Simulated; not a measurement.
**FH5SeSi2: vertical spin-state energies, by script**

Which spin state of FH5SeSi2 lies lowest at this geometry? A script is to give vertical spin-state energies; the system is FH5SeSi2.

Computed with an electronic-structure code through its Python package. Level of theory: MP2/cc-pVDZ.

## Step 1: The system

Bond lengths: F1–Si2 1.652 Å, Si2–Si3 2.202 Å, Si2–Se4 2.245 Å, Si2–H5 1.482 Å, Si3–H6 1.480 Å, Si3–H7 1.488 Å, Si3–H8 1.509 Å, Se4–H9 1.559 Å. Angles: F1–Si2–Si3 108.0°, F1–Si2–Se4 110.3°, F1–Si2–H5 112.0°, Si3–Si2–Se4 107.7°, Si3–Si2–H5 109.1°, Se4–Si2–H5 109.7°, Si2–Si3–H6 110.4°, Si2–Si3–H7 111.7°, Si2–Si3–H8 111.9°, H6–Si3–H7 108.1°, H6–Si3–H8 107.5°, H7–Si3–H8 107.0°, Si2–Se4–H9 91.3°.

No structure file is read: the coordinates are typed or built in the script.

## Step 2: The code

Contents of spin_fh5sesi2.py:

```python
import dft as az

GEOMETRY = '''
F    -1.70770    1.03100    0.91720
Si   -0.91610    0.33030   -0.35230
Si    1.24030    0.35750    0.09190
Se   -1.53990   -1.81470   -0.57060
H    -1.15710    1.05180   -1.62380
H     1.51470   -0.35990    1.35660
H     2.03360   -0.29010   -0.98720
H     1.76700    1.76350    0.24380
H    -1.14630   -2.11560    0.90730
'''


def main() -> None:
    geometry = az.Crystal.molecule()
    for line in GEOMETRY.strip().splitlines():
        symbol, *xyz = line.split()
        geometry = geometry.atom(symbol, [float(v) for v in xyz])

    model = (
        geometry.calculation()
        .basis(gaussian='cc-pVDZ')
        .correlation('mp2')
    )
    found = {}
    for unpaired in [0, 2]:
        summary = model.spin('collinear', total=unpaired).run(threads=1, pin='off').report
        s = unpaired / 2
        found[unpaired] = summary['free_energy_ev']
        print(f'2S+1 = {unpaired + 1}: E = {found[unpaired]:.5f} eV, <S^2> = {abs(summary["mean_field"]["state"]["spin_squared"]):.3f} (pure state {s * (s + 1):.2f})')
    lowest = min(found, key=found.get)
    for unpaired, e in found.items():
        print(f'multiplicity {unpaired + 1}: {(e - found[lowest]):.3f} eV above the lowest')


if __name__ == '__main__':
    main()
```

## Step 3: What the engine is handed

The engine receives this input (first run):

```yaml
crystal:
  periodic: [false, false, false]
  atoms:
    - { symbol: F, position_ang: [-1.7077, 1.031, 0.9172] }
    - { symbol: Si, position_ang: [-0.9161, 0.3303, -0.3523] }
    - { symbol: Si, position_ang: [1.2403, 0.3575, 0.0919] }
    - { symbol: Se, position_ang: [-1.5399, -1.8147, -0.5706] }
    - { symbol: H, position_ang: [-1.1571, 1.0518, -1.6238] }
    - { symbol: H, position_ang: [1.5147, -0.3599, 1.3566] }
    - { symbol: H, position_ang: [2.0336, -0.2901, -0.9872] }
    - { symbol: H, position_ang: [1.767, 1.7635, 0.2438] }
    - { symbol: H, position_ang: [-1.1463, -2.1156, 0.9073] }
basis:
  gaussian:
    orbitals: cc-pVDZ
magnetization:
  spin_polarized: true
  initial_magnetization: 0.0
correlation:
  method: mp2
```

## Step 4: The run

Started as:

```sh
$ python spin_fh5sesi2.py
```

Log:

```text
2S+1 = 1: E = -83827.75682 eV, <S^2> = 0.000 (pure state 0.00)
2S+1 = 3: E = -83822.78334 eV, <S^2> = 2.018 (pure state 2.00)
multiplicity 1: 0.000 eV above the lowest
multiplicity 3: 4.973 eV above the lowest
```

It took 36 s on 1 thread of Arm Neoverse V2, shared host; peak memory 0.47 GiB.

## Step 5: What changed from run to run

The engine's inputs for the other runs:

Run 2, against run 1:

```diff
@@ -18 +18 @@
-  initial_magnetization: 0.0
+  initial_magnetization: 2.0
```

## Step 6: What each run gave

From the records of these 2 runs:

```tsv
run	2S+1	energy from run 1 (eV)	<S²>	iterations in all	CPU time (s)
1	1	0.0000	0.00	12	3
2	3	4.9735	2.02	119	32
```

## Step 7: Outcome

| quantity | value |
| --- | --- |
| runs compared | 2 |
| lowest | run 1 (2S+1 = 1) |
| next above it by | 4.973 eV |

What this shows: In order: multiplicity 1 (+0.00 eV) and multiplicity 3 (+4.97 eV), all at the one geometry. The geometry is a force-field or estimated start, not a minimum of this method, and the basis set is short of its limit. All parts are taken at fixed geometry, without zero-point energy.
